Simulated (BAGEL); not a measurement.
# C4H2Li2 ((LiCCH)2 ring) at RI-MP2/def2-SVPD (density fitting with qzvpp-jkfit)

What is the energy change on altering one bond length of C4H2Li2 ((LiCCH)2 ring) at RI-MP2/def2-SVPD (density fitting with qzvpp-jkfit)? 

The calculation is run with BAGEL 1.2.2.

12 further runs of the same task are left out: 12 set aside as unsound or not needed.

### Step 1. Starting point

C4H2Li2: 8 atoms, total charge 0, spin state singlet. Geometry: a GFN2-xTB relaxation, a rough one for these elements and not checked as a minimum.

Bond lengths: Li1–C2 2.146 Å, C2–C3 1.212 Å, C2–Li4 2.001 Å, Li1–C5 2.002 Å, Li4–C5 2.148 Å, C5–C6 1.212 Å, C3–H7 1.061 Å, C6–H8 1.061 Å. Angles: Li1–C2–C3 110.4°, Li1–C2–Li4 71.8°, C3–C2–Li4 177.7°, C2–Li1–C5 108.2°, C2–Li4–C5 108.2°, Li1–C5–Li4 71.8°, Li1–C5–C6 177.9°, Li4–C5–C6 110.2°, C2–C3–H7 174.0°, C5–C6–H8 173.8°.

### Step 2. The energy at RI-MP2/def2-SVPD (density fitting with qzvpp-jkfit)

job.json

```json
{ "bagel": [

{
  "title": "molecule",
  "basis": "def2-svpd.json",
  "df_basis": "qzvpp-jkfit",
  "angstrom": true,
  "geometry": [
    { "atom": "Li", "xyz": [       0.559100,       0.366900,      -1.018760 ] },
    { "atom": "C", "xyz": [       1.266240,       0.455480,       1.005590 ] },
    { "atom": "C", "xyz": [       2.382530,       0.925910,       1.043930 ] },
    { "atom": "Li", "xyz": [      -0.568960,      -0.343170,       1.019480 ] },
    { "atom": "C", "xyz": [      -1.272820,      -0.440190,      -1.007110 ] },
    { "atom": "C", "xyz": [      -2.378110,      -0.936180,      -1.043430 ] },
    { "atom": "H", "xyz": [       3.354530,       1.326520,       1.188390 ] },
    { "atom": "H", "xyz": [      -3.342510,      -1.355260,      -1.188090 ] }
  ]
},

{ "title": "hf" },

{ "title": "mp2", "ncore": 4 }

]}
```

The basis set def2-SVPD is read from a file made from the Basis Set Exchange's data (not shown).

Run with:

```bash
$ BAGEL_NUM_THREADS=1 BAGEL job.json > job.out
```

The program printed:

```text
* using 1 threads per process

  ===============================================================
  ===============================================================

  *** Geometry ***

  { "atom" : "Li", "xyz" : [      1.056546,      0.693341,     -1.925177 ] },
  { "atom" : "C", "xyz" : [      2.392847,      0.860732,      1.900290 ] },
  { "atom" : "C", "xyz" : [      4.502329,      1.749716,      1.972742 ] },
  { "atom" : "Li", "xyz" : [     -1.075179,     -0.648497,      1.926538 ] },
  { "atom" : "C", "xyz" : [     -2.405281,     -0.831839,     -1.903162 ] },
  { "atom" : "C", "xyz" : [     -4.493977,     -1.769124,     -1.971797 ] },
  { "atom" : "H", "xyz" : [      6.339143,      2.506759,      2.245732 ] },
  { "atom" : "H", "xyz" : [     -6.316428,     -2.561070,     -2.245165 ] },

  Number of auxiliary basis functions:      438

  Since a DF basis is specified, we compute 2- and 3-index integrals:
    o Being stored without compression. Storage requirement is 0.050 GB

  Number of basis functions:      120
  Number of electrons      :       32

    * METHOD: MOLECULE                             0.21

  *** RHF ***

  === Nuclear Repulsion ===
    94.8537753966

      * DIIS with orbital gradients will be used.

  === RHF iteration (def2-svpd.json) ===
      0       -167.07139737          0.01872486           0.07
      1       -167.26570367          0.01223397           0.08
      2       -167.34949812          0.00198837           0.08
      3       -167.35220233          0.00088100           0.08
      4       -167.35280109          0.00008905           0.07
      5       -167.35281497          0.00002949           0.08
      6       -167.35281674          0.00001216           0.08
      7       -167.35281712          0.00000574           0.08
      8       -167.35281721          0.00000200           0.08
      9       -167.35281722          0.00000081           0.08
     10       -167.35281722          0.00000042           0.08
     11       -167.35281722          0.00000009           0.08
     12       -167.35281722          0.00000004           0.08
     13       -167.35281722          0.00000001           0.08
     14       -167.35281722          0.00000001           0.08
    * SCF iteration converged.

    * Permanent dipole moment:
           (   -0.000258,    -0.002935,    -0.002634) a.u.

    * METHOD: HF                                   1.30

  *** RHF ***

  === Nuclear Repulsion ===
    94.8537753966

      * DIIS with orbital gradients will be used.

  === RHF iteration (def2-svpd.json) ===
      0       -167.35281722          0.00000001           0.07
    * SCF iteration converged.

    * Permanent dipole moment:
           (   -0.000259,    -0.002935,    -0.002634) a.u.

  === DF-MP2 calculation ===

    * freezing 4 orbitals
    * 3-index integral transformation done
    * assembly done

      MP2 correlation energy:   -0.5448028339      0.08

      MP2 total energy:       -167.8976200587

    * METHOD: MP2                                  0.24

  ===============================================================
```

Run time: 1.9 s. Hardware: 1 thread of Arm Neoverse V2, shared host; peak memory 0.14 GiB.

### Step 3. The distorted shape, same level

input.json

```json
{ "bagel": [

{
  "title": "molecule",
  "basis": "def2-svpd.json",
  "df_basis": "qzvpp-jkfit",
  "angstrom": "true",
  "geometry": [
    { "atom": "Li", "xyz": [    0.703725,    0.429747,   -0.997066 ] },
    { "atom": "C", "xyz": [    1.410865,    0.518327,    1.027284 ] },
    { "atom": "C", "xyz": [    2.527155,    0.988757,    1.065624 ] },
    { "atom": "Li", "xyz": [   -0.424335,   -0.280323,    1.041174 ] },
    { "atom": "C", "xyz": [   -1.128195,   -0.377343,   -0.985416 ] },
    { "atom": "C", "xyz": [   -2.233485,   -0.873333,   -1.021736 ] },
    { "atom": "H", "xyz": [    3.499155,    1.389367,    1.210084 ] },
    { "atom": "H", "xyz": [   -3.342510,   -1.355260,   -1.188090 ] }
  ]
},
{
  "title": "hf",
  "charge": 0
},
{
  "title": "mp2",
  "charge": 0,
  "ncore": 4
}

]}
```

The basis set def2-SVPD is read from a file made from the Basis Set Exchange's data (not shown).

Run with:

```bash
$ BAGEL_NUM_THREADS=1 BAGEL input.json > input.out
```

The program printed:

```text
* using 1 threads per process

  ===============================================================
  ===============================================================

  *** Geometry ***

  { "atom" : "Li", "xyz" : [      1.329848,      0.812104,     -1.884182 ] },
  { "atom" : "C", "xyz" : [      2.666148,      0.979496,      1.941285 ] },
  { "atom" : "C", "xyz" : [      4.775631,      1.868480,      2.013738 ] },
  { "atom" : "Li", "xyz" : [     -0.801877,     -0.529734,      1.967534 ] },
  { "atom" : "C", "xyz" : [     -2.131980,     -0.713075,     -1.862166 ] },
  { "atom" : "C", "xyz" : [     -4.220675,     -1.650360,     -1.930801 ] },
  { "atom" : "H", "xyz" : [      6.612445,      2.625523,      2.286727 ] },
  { "atom" : "H", "xyz" : [     -6.316428,     -2.561070,     -2.245165 ] },

  Number of auxiliary basis functions:      438

  Since a DF basis is specified, we compute 2- and 3-index integrals:
    o Being stored without compression. Storage requirement is 0.050 GB

  Number of basis functions:      120
  Number of electrons      :       32

    * METHOD: MOLECULE                             0.21

  *** RHF ***

  === Nuclear Repulsion ===
    94.3143694096

      * DIIS with orbital gradients will be used.

  === RHF iteration (def2-svpd.json) ===
      0       -167.03624791          0.01934463           0.07
      1       -167.23668116          0.01307438           0.08
      2       -167.33499847          0.00201207           0.08
      3       -167.33794164          0.00092211           0.07
      4       -167.33862196          0.00010063           0.07
      5       -167.33863983          0.00003309           0.07
      6       -167.33864178          0.00001500           0.08
      7       -167.33864221          0.00000791           0.08
      8       -167.33864235          0.00000429           0.07
      9       -167.33864239          0.00000183           0.08
     10       -167.33864239          0.00000064           0.08
     11       -167.33864239          0.00000036           0.08
     12       -167.33864240          0.00000012           0.08
     13       -167.33864240          0.00000004           0.08
     14       -167.33864240          0.00000002           0.08
     15       -167.33864240          0.00000001           0.08
     16       -167.33864240          0.00000000           0.08
    * SCF iteration converged.

    * Permanent dipole moment:
           (    0.039975,     0.014209,     0.006026) a.u.

    * METHOD: HF                                   1.45

  *** RHF ***

  === Nuclear Repulsion ===
    94.3143694096

      * DIIS with orbital gradients will be used.

  === RHF iteration (def2-svpd.json) ===
      0       -167.33864240          0.00000000           0.07
    * SCF iteration converged.

    * Permanent dipole moment:
           (    0.039975,     0.014209,     0.006026) a.u.

  === DF-MP2 calculation ===

    * freezing 4 orbitals
    * 3-index integral transformation done
    * assembly done

      MP2 correlation energy:   -0.5473358785      0.08

      MP2 total energy:       -167.8859782736

    * METHOD: MP2                                  0.25

  ===============================================================
```

It took 2.1 s on 1 thread of Arm Neoverse V2, shared host; peak memory 0.14 GiB.

### Step 4. Results

At RI-MP2/def2-SVPD (density fitting with qzvpp-jkfit), 4 core orbitals frozen:

| quantity | value |
| --- | --- |
| first shape: total energy | -167.89762 Eh |
| first shape: correlation energy (4 core orbitals frozen) | -544.8 mEh |
| distorted shape: total energy | -167.88598 Eh |
| distorted shape: correlation energy (4 core orbitals frozen) | -547.3 mEh |
| energy change with the C6–H8 bond stretched from 1.061 to 1.221 Å | 0.317 eV |

**Reading.** With the C6–H8 bond stretched from 1.061 to 1.221 Å the energy rises by 0.32 eV (7.3 kcal/mol). The first shape isn't relaxed at this level, so the change isn't measured from a minimum.
